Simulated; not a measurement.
**An S vacancy in antifluorite Li2S, 95 atoms, charge +2**

Wanted: path and barrier of the jump (PBEsol and HSE06).

Program: an electronic-structure code, PAW, plane waves. These are calculated values, not measurements.

## Step 1: The starting cell

95 atoms (64 Li, 31 S); a = 11.314 Å, b = 11.314 Å, c = 11.314 Å, α = 90.00°, β = 90.00°, γ = 90.00°. All atoms were shaken off their sites by about 0.02 Å along each axis; atoms next to an added one may be pushed further to make room. Defect site 1: (0.500, 0.500, 0.500).

The runs, in order: (2) PBEsol relaxation at the single k point (¼, ¼, ¼), on 1 × NVIDIA GB200 with 8 threads of Arm Neoverse-V2; (3) HSE06 single point at the single k point (¼, ¼, ¼), on 1 × NVIDIA GB200 with 8 threads of Arm Neoverse-V2; (4) PBEsol band at the single k point (¼, ¼, ¼), on 1 × NVIDIA GB200 with 8 threads of Arm Neoverse-V2; (5) HSE06 single point at the single k point (¼, ¼, ¼), on 1 × NVIDIA GB200 with 8 threads of Arm Neoverse-V2.

## Step 2: PBEsol relaxation in the fixed cell

in.yaml

```yaml
crystal:
  lattice:
    - [11.313908, 0.000000, 0.000000]
    - [0.000000, 11.313908, 0.000000]
    - [0.000000, 0.000000, 11.313908]
  atoms:
    - { symbol: Li, position: [0.373793, 0.123410, 0.124567] }
    - { symbol: Li, position: [0.375044, 0.126603, 0.625296] }
    - { symbol: Li, position: [0.376772, 0.626766, 0.126934] }
    - { symbol: Li, position: [0.376597, 0.622500, 0.625414] }
    - { symbol: Li, position: [0.873289, 0.128821, 0.125861] }
    - { symbol: Li, position: [0.876894, 0.126335, 0.626866] }
    - { symbol: Li, position: [0.874073, 0.627831, 0.123143] }
    - { symbol: Li, position: [0.874200, 0.623791, 0.628087] }
    - { symbol: Li, position: [0.127357, 0.376724, 0.122482] }
    - { symbol: Li, position: [0.125306, 0.374077, 0.626125] }
    - { symbol: Li, position: [0.124236, 0.874305, 0.125240] }
    - { symbol: Li, position: [0.125258, 0.875521, 0.627197] }
    - { symbol: Li, position: [0.623728, 0.373901, 0.127172] }
    - { symbol: Li, position: [0.628683, 0.372526, 0.622541] }
    - { symbol: Li, position: [0.626905, 0.876748, 0.126952] }
    - { symbol: Li, position: [0.625192, 0.873770, 0.626967] }
    - { symbol: Li, position: [0.128413, 0.125047, 0.375315] }
    - { symbol: Li, position: [0.121701, 0.124456, 0.875890] }
    - { symbol: Li, position: [0.122623, 0.621466, 0.375467] }
    - { symbol: Li, position: [0.125746, 0.627159, 0.874112] }
    - { symbol: Li, position: [0.623583, 0.128604, 0.377904] }
    - { symbol: Li, position: [0.623702, 0.126194, 0.873529] }
    - { symbol: Li, position: [0.625521, 0.624781, 0.374565] }
    - { symbol: Li, position: [0.627873, 0.623417, 0.875640] }
    - { symbol: Li, position: [0.124838, 0.125246, 0.123391] }
    - { symbol: Li, position: [0.127986, 0.125171, 0.625104] }
    - { symbol: Li, position: [0.126426, 0.626096, 0.125891] }
    - { symbol: Li, position: [0.122880, 0.624941, 0.623596] }
    - { symbol: Li, position: [0.624727, 0.126219, 0.125398] }
    - { symbol: Li, position: [0.626071, 0.121235, 0.626242] }
    - { symbol: Li, position: [0.621483, 0.626007, 0.126654] }
    - { symbol: Li, position: [0.625353, 0.625820, 0.625698] }
    - { symbol: Li, position: [0.376050, 0.375307, 0.374293] }
    - { symbol: Li, position: [0.375753, 0.373891, 0.875237] }
    - { symbol: Li, position: [0.376509, 0.875859, 0.374019] }
    - { symbol: Li, position: [0.374357, 0.874463, 0.873756] }
    - { symbol: Li, position: [0.873875, 0.372476, 0.375389] }
    - { symbol: Li, position: [0.876278, 0.374277, 0.873624] }
    - { symbol: Li, position: [0.874681, 0.877493, 0.376364] }
    - { symbol: Li, position: [0.876709, 0.877508, 0.874201] }
    - { symbol: Li, position: [0.375242, 0.376132, 0.124174] }
    - { symbol: Li, position: [0.375414, 0.378061, 0.620033] }
    - { symbol: Li, position: [0.375629, 0.875856, 0.124071] }
    - { symbol: Li, position: [0.373611, 0.877996, 0.625937] }
    - { symbol: Li, position: [0.876121, 0.374316, 0.126470] }
    - { symbol: Li, position: [0.876146, 0.376499, 0.622178] }
    - { symbol: Li, position: [0.876349, 0.876618, 0.123491] }
    - { symbol: Li, position: [0.871890, 0.876650, 0.622182] }
    - { symbol: Li, position: [0.374208, 0.123880, 0.376290] }
    - { symbol: Li, position: [0.376124, 0.123861, 0.877658] }
    - { symbol: Li, position: [0.374154, 0.624212, 0.371815] }
    - { symbol: Li, position: [0.375850, 0.624929, 0.877093] }
    - { symbol: Li, position: [0.873696, 0.123942, 0.374410] }
    - { symbol: Li, position: [0.872604, 0.122927, 0.875604] }
    - { symbol: Li, position: [0.875535, 0.620653, 0.374868] }
    - { symbol: Li, position: [0.875225, 0.624135, 0.874381] }
    - { symbol: Li, position: [0.126169, 0.374299, 0.375894] }
    - { symbol: Li, position: [0.124392, 0.374395, 0.877303] }
    - { symbol: Li, position: [0.125070, 0.872879, 0.375092] }
    - { symbol: Li, position: [0.125201, 0.877105, 0.877164] }
    - { symbol: Li, position: [0.626521, 0.375375, 0.374036] }
    - { symbol: Li, position: [0.625340, 0.374072, 0.874160] }
    - { symbol: Li, position: [0.626950, 0.872594, 0.374002] }
    - { symbol: Li, position: [0.625543, 0.878104, 0.878629] }
    - { symbol: S, position: [0.001286, 0.004013, 0.002701] }
    - { symbol: S, position: [0.996085, 0.998525, 0.499507] }
    - { symbol: S, position: [0.999499, 0.498827, 0.997642] }
    - { symbol: S, position: [0.998753, 0.500104, 0.500404] }
    - { symbol: S, position: [0.503735, 0.999488, 0.002128] }
    - { symbol: S, position: [0.499970, 0.997756, 0.498788] }
    - { symbol: S, position: [0.496296, 0.499438, 0.997143] }
    - { symbol: S, position: [0.250763, 0.252851, 0.996127] }
    - { symbol: S, position: [0.249668, 0.253258, 0.499443] }
    - { symbol: S, position: [0.252513, 0.748424, 0.000466] }
    - { symbol: S, position: [0.248965, 0.752299, 0.499556] }
    - { symbol: S, position: [0.753096, 0.247994, 0.998020] }
    - { symbol: S, position: [0.748307, 0.250521, 0.501067] }
    - { symbol: S, position: [0.752611, 0.747484, 0.003836] }
    - { symbol: S, position: [0.751172, 0.748882, 0.498650] }
    - { symbol: S, position: [0.248823, 0.000663, 0.248219] }
    - { symbol: S, position: [0.248538, 0.999786, 0.750669] }
    - { symbol: S, position: [0.248207, 0.498554, 0.245778] }
    - { symbol: S, position: [0.252315, 0.500585, 0.749230] }
    - { symbol: S, position: [0.753022, 0.000146, 0.245832] }
    - { symbol: S, position: [0.747684, 0.003000, 0.748142] }
    - { symbol: S, position: [0.750764, 0.498472, 0.249165] }
    - { symbol: S, position: [0.747298, 0.499474, 0.746121] }
    - { symbol: S, position: [0.998972, 0.252920, 0.245806] }
    - { symbol: S, position: [0.000140, 0.252239, 0.746346] }
    - { symbol: S, position: [0.003296, 0.747712, 0.248445] }
    - { symbol: S, position: [0.999422, 0.751659, 0.748651] }
    - { symbol: S, position: [0.498436, 0.251761, 0.251208] }
    - { symbol: S, position: [0.498445, 0.250472, 0.747701] }
    - { symbol: S, position: [0.500806, 0.754304, 0.249792] }
    - { symbol: S, position: [0.498927, 0.750524, 0.750358] }
  symmetry: { detect: false }
kpoints:
  mp_grid: { grid: [1, 1, 1], shift: [0.25, 0.25, 0.25] }
hamiltonian:
  xc: pbesol
total_charge: 2
scf:
  occupations: { method: fermi_dirac, width: 0.01 }
relax:
  f_tol: 0.03
  max_steps: 80
  escape_saddle: false
  adjacent_minimum: "off"
output:
  forces: true
  eigenvalues: true
  populations: true
  charged_corrections: { epsilon: 7.5 }
```

Started as:

```console
> dft run in.yaml --threads 8 --pin off --max-ram 118750MiB --runs-dir r --events-out ev --progress --plain --backend cuda --devices 0, --max-vram 170GiB
```

After this run come: Single point with HSE06; Elastic band between the two sites; HSE06 on the same atoms.

What does the calculation give? Wanted: for each run, top filled to lowest empty.

The runs gave:

```
                   level         time  top filled to lowest empty (eV)
      PBEsol, relaxation  3.1 s (GPU)                             2.58
                   HSE06   17 s (GPU)                             3.59
HSE06, at the band's top   17 s (GPU)                             3.83
```

| quantity | value |
| --- | --- |
| relaxation | 4 recorded steps, 2.18 eV gained |
| largest shift | 0.45 Å (Li42) |
| barrier forwards, backwards | 1.98, 1.98 eV |
| jump | S by 3.97 Å |
| band iterations | 13 |
| top less start by HSE06 | 2.10 eV |

**What this shows.** Relaxation gains 2.18 eV, with shifts up to 0.45 Å (Li42). The PBEsol barrier is 1.98 eV forwards and 1.98 eV back, about 77 times kT at 300 K, without charge corrections. The cell's size and k points aren't converged for it. The program's check left the order of the top open. On the same two geometries HSE06 gives 2.10 eV. At the same k points, PBEsol gives a spacing 1.01 eV smaller than the 3.59 eV of HSE06. In a defect cell this spacing can involve defect levels, so it need not be the gap.
